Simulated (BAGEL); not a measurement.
# C2H7NSi (SMILES C=C[SiH2]N): B3LYP/6-31G(d) (density fitting with cc-pvqz-jkfit, spherical functions)

Aim: the energy change on altering one bond length of C2H7NSi at B3LYP/6-31G* (density fitting with cc-pvqz-jkfit, spherical functions), from 2 runs. 

The calculation is run with BAGEL 1.2.2.

1 further run of the same task is left out (set aside as unsound or not needed).

## Step 1: Starting point

The species is C2H7NSi (11 atoms), meant as a singlet with charge 0. SMILES: `C=C[SiH2]N`. The shape is that of a PBE0-D4/def2-TZVP optimisation. This is one conformer, not always the lowest.

Bond lengths: C1–C2 1.330 Å, C2–Si3 1.865 Å, Si3–N4 1.715 Å, C1–H5 1.087 Å, C1–H6 1.087 Å, C2–H7 1.091 Å, Si3–H8 1.488 Å, Si3–H9 1.488 Å, N4–H10 1.006 Å, N4–H11 1.006 Å. Some angles: C1–C2–Si3 123.1°, C2–Si3–N4 114.9°, C1–C2–H7 118.1°, Si3–C2–H7 118.8°, C2–C1–H5 122.6°, C2–C1–H6 121.2°, C2–Si3–H8 108.4°, C2–Si3–H9 108.4°, N4–Si3–H8 107.9°, N4–Si3–H9 108.0°.

## Step 2: The energy at B3LYP/6-31G(d) (density fitting with cc-pvqz-jkfit, spherical functions)

dft.json

```json
{ "bagel" : [

{
  "title" : "molecule",
  "basis" : "6-31gs.json",
  "df_basis" : "cc-pvqz-jkfit",
  "angstrom" : "true",
  "geometry" : [
    { "atom" : "C", "xyz" : [   -0.676100,    1.337000,   -0.945000 ] },
    { "atom" : "C", "xyz" : [    0.089300,    1.208600,    0.135100 ] },
    { "atom" : "Si", "xyz" : [    0.596500,   -0.444500,    0.832600 ] },
    { "atom" : "N", "xyz" : [    0.002900,   -1.803700,   -0.028600 ] },
    { "atom" : "H", "xyz" : [   -0.967100,    2.304600,   -1.344700 ] },
    { "atom" : "H", "xyz" : [   -1.046800,    0.465600,   -1.479100 ] },
    { "atom" : "H", "xyz" : [    0.433000,    2.116700,    0.631600 ] },
    { "atom" : "H", "xyz" : [    0.099500,   -0.536600,    2.232600 ] },
    { "atom" : "H", "xyz" : [    2.083200,   -0.516700,    0.836000 ] },
    { "atom" : "H", "xyz" : [    0.404900,   -2.086000,   -0.906300 ] },
    { "atom" : "H", "xyz" : [   -0.953800,   -2.102100,    0.056300 ] }
  ]
},
{ "title" : "ks", "xc_func" : "b3lyp" },
{ "title" : "print", "file" : "orbitals.molden", "orbitals" : "true" }

]}
```

The basis set 6-31G* is read from a file made from the Basis Set Exchange's data (not shown).

Started as:

```console
$ BAGEL_NUM_THREADS=1 BAGEL dft.json > dft.out
```

What it wrote:

```text
* using 1 threads per process

  ===============================================================
  ===============================================================

  *** Geometry ***

  { "atom" : "C", "xyz" : [     -1.277644,      2.526564,     -1.785791 ] },
  { "atom" : "C", "xyz" : [      0.168753,      2.283923,      0.255302 ] },
  { "atom" : "Si", "xyz" : [      1.127222,     -0.839983,      1.573386 ] },
  { "atom" : "N", "xyz" : [      0.005480,     -3.408499,     -0.054046 ] },
  { "atom" : "H", "xyz" : [     -1.827554,      4.355063,     -2.541115 ] },
  { "atom" : "H", "xyz" : [     -1.978165,      0.879856,     -2.795094 ] },
  { "atom" : "H", "xyz" : [      0.818251,      3.999983,      1.193551 ] },
  { "atom" : "H", "xyz" : [      0.188028,     -1.014027,      4.219003 ] },
  { "atom" : "H", "xyz" : [      3.936677,     -0.976421,      1.579811 ] },
  { "atom" : "H", "xyz" : [      0.765150,     -3.941969,     -1.712659 ] },
  { "atom" : "H", "xyz" : [     -1.802421,     -3.972393,      0.106392 ] },

  Number of auxiliary basis functions:      823

  Since a DF basis is specified, we compute 2- and 3-index integrals:
    o Being stored without compression. Storage requirement is 0.036 GB

  Number of basis functions:       74
  Number of electrons      :       40

    * METHOD: MOLECULE                             0.54

  *** Kohn-Sham DFT ***

    * Removing 20288 points whose weight is below 1.00e-10
    * Grid points: 143678

  === Nuclear Repulsion ===
   159.2932278697

       - DIIS with orbital gradients will be used.

  === KS iteration (b3lyp / 6-31gs.json) ===
      0       -392.01163209          0.15439030           0.51
      1       -363.27851838          0.14986329           0.37
      2       -367.89650550          0.19682384           0.38
      3       -409.60644970          0.12308595           0.46
      4       -417.19920054          0.07985251           0.37
      5       -422.17104502          0.05780135           0.37
      6       -424.30444490          0.02900064           0.38
      7       -424.61594178          0.00931369           0.35
      8       -424.63856973          0.00691257           0.35
      9       -424.65639294          0.00275282           0.36
     10       -424.65928920          0.00152811           0.37
     11       -424.66016336          0.00028928           0.36
     12       -424.66019932          0.00006408           0.35
     13       -424.66020097          0.00001107           0.36
     14       -424.66020100          0.00000675           0.37
     15       -424.66020101          0.00000455           0.35
     16       -424.66020102          0.00000100           0.36
     17       -424.66020102          0.00000111           0.37
     18       -424.66020102          0.00000009           0.38
     19       -424.66020102          0.00000004           0.38
     20       -424.66020102          0.00000001           0.37
    * SCF iteration converged.

    * Permanent dipole moment:
           (    0.347338,     0.061150,     0.492415) a.u.

    * METHOD: KS                                   8.54

    * METHOD: PRINT                                0.01

  ===============================================================
```

Run time: 9.6 s. Hardware: 1 thread of Intel Xeon 6975P-C (Granite Rapids), shared host; peak memory 0.51 GiB.

## Step 3: The distorted shape, same level

input.json

```json
{ "bagel": [

{
  "title": "molecule",
  "basis": "6-31gs.json",
  "df_basis": "cc-pvqz-jkfit",
  "angstrom": "true",
  "geometry": [
    { "atom": "C", "xyz": [   -0.389062,    1.426529,   -0.970473 ] },
    { "atom": "C", "xyz": [    0.376338,    1.298129,    0.109627 ] },
    { "atom": "Si", "xyz": [    0.883538,   -0.354971,    0.807127 ] },
    { "atom": "N", "xyz": [    0.289938,   -1.714171,   -0.054073 ] },
    { "atom": "H", "xyz": [   -0.680062,    2.394129,   -1.370173 ] },
    { "atom": "H", "xyz": [   -0.759762,    0.555129,   -1.504573 ] },
    { "atom": "H", "xyz": [    0.720038,    2.206229,    0.606127 ] },
    { "atom": "H", "xyz": [    0.386538,   -0.447071,    2.207127 ] },
    { "atom": "H", "xyz": [    2.370238,   -0.427171,    0.810527 ] },
    { "atom": "H", "xyz": [    0.691938,   -1.996471,   -0.931773 ] },
    { "atom": "H", "xyz": [   -0.953800,   -2.102100,    0.056300 ] }
  ]
},
{
  "title": "ks",
  "xc_func": "b3lyp"
},
{
  "title": "print",
  "file": "orbitals.molden",
  "orbitals": "true"
}

]}
```

The basis set 6-31G* is read from a file made from the Basis Set Exchange's data (not shown).

Started as:

```console
$ BAGEL_NUM_THREADS=1 BAGEL input.json > input.out
```

What it wrote:

```text
* using 1 threads per process

  ===============================================================
  ===============================================================

  *** Geometry ***

  { "atom" : "C", "xyz" : [     -0.735221,      2.695749,     -1.833928 ] },
  { "atom" : "C", "xyz" : [      0.711176,      2.453108,      0.207165 ] },
  { "atom" : "Si", "xyz" : [      1.669645,     -0.670798,      1.525249 ] },
  { "atom" : "N", "xyz" : [      0.547903,     -3.239314,     -0.102183 ] },
  { "atom" : "H", "xyz" : [     -1.285131,      4.524248,     -2.589252 ] },
  { "atom" : "H", "xyz" : [     -1.435742,      1.049042,     -2.843231 ] },
  { "atom" : "H", "xyz" : [      1.360675,      4.169169,      1.145414 ] },
  { "atom" : "H", "xyz" : [      0.730451,     -0.844842,      4.170866 ] },
  { "atom" : "H", "xyz" : [      4.479101,     -0.807236,      1.531674 ] },
  { "atom" : "H", "xyz" : [      1.307573,     -3.772783,     -1.760796 ] },
  { "atom" : "H", "xyz" : [     -1.802421,     -3.972393,      0.106392 ] },

  Number of auxiliary basis functions:      823

  Since a DF basis is specified, we compute 2- and 3-index integrals:
    o Being stored without compression. Storage requirement is 0.036 GB

  Number of basis functions:       74
  Number of electrons      :       40

    * METHOD: MOLECULE                             0.60

  *** Kohn-Sham DFT ***

    * Removing 19912 points whose weight is below 1.00e-10
    * Grid points: 144054

  === Nuclear Repulsion ===
   158.0065948778

       - DIIS with orbital gradients will be used.

  === KS iteration (b3lyp / 6-31gs.json) ===
      0       -391.89391449          0.15241775           0.55
      1       -364.10721809          0.15014406           0.38
      2       -369.62949962          0.19686152           0.37
      3       -409.50609061          0.12350461           0.43
      4       -417.33713474          0.07949453           0.37
      5       -421.96526646          0.06113071           0.39
      6       -424.25971359          0.02950299           0.38
      7       -424.57112534          0.00991510           0.37
      8       -424.59802545          0.00696258           0.37
      9       -424.61521865          0.00273729           0.38
     10       -424.61796955          0.00152715           0.37
     11       -424.61883545          0.00033888           0.37
     12       -424.61888357          0.00008403           0.37
     13       -424.61888637          0.00000866           0.38
     14       -424.61888638          0.00000668           0.38
     15       -424.61888640          0.00000340           0.38
     16       -424.61888640          0.00000105           0.37
     17       -424.61888640          0.00000100           0.38
     18       -424.61888640          0.00000006           0.37
     19       -424.61888640          0.00000002           0.37
     20       -424.61888640          0.00000001           0.37
    * SCF iteration converged.

    * Permanent dipole moment:
           (    0.368617,     0.067077,     0.487224) a.u.

    * METHOD: KS                                   8.74

    * METHOD: PRINT                                0.01

  ===============================================================
```

Wall time 9.9 s (1 thread of Intel Xeon 6975P-C (Granite Rapids), shared host); peak memory 0.52 GiB.

## Step 4: Outcome

At B3LYP/6-31G* (density fitting with cc-pvqz-jkfit, spherical functions):

| quantity | value |
| --- | --- |
| first shape: total energy | -424.66020 Eh |
| first shape: dipole moment | 1.54 D |
| first shape: HOMO energy | -6.75 eV |
| first shape: LUMO energy | 0.13 eV |
| first shape: HOMO–LUMO gap | 6.88 eV |
| distorted shape: total energy | -424.61889 Eh |
| distorted shape: dipole moment | 1.56 D |
| distorted shape: HOMO energy | -6.66 eV |
| distorted shape: LUMO energy | -0.04 eV |
| distorted shape: HOMO–LUMO gap | 6.62 eV |
| energy change with the N4–H11 bond stretched from 1.006 to 1.307 Å | 1.124 eV |

**Reading.** With the N4–H11 bond stretched from 1.006 to 1.307 Å the energy rises by 1.12 eV (108 kJ/mol). The first shape isn't relaxed at this level, so the change isn't measured from a minimum.
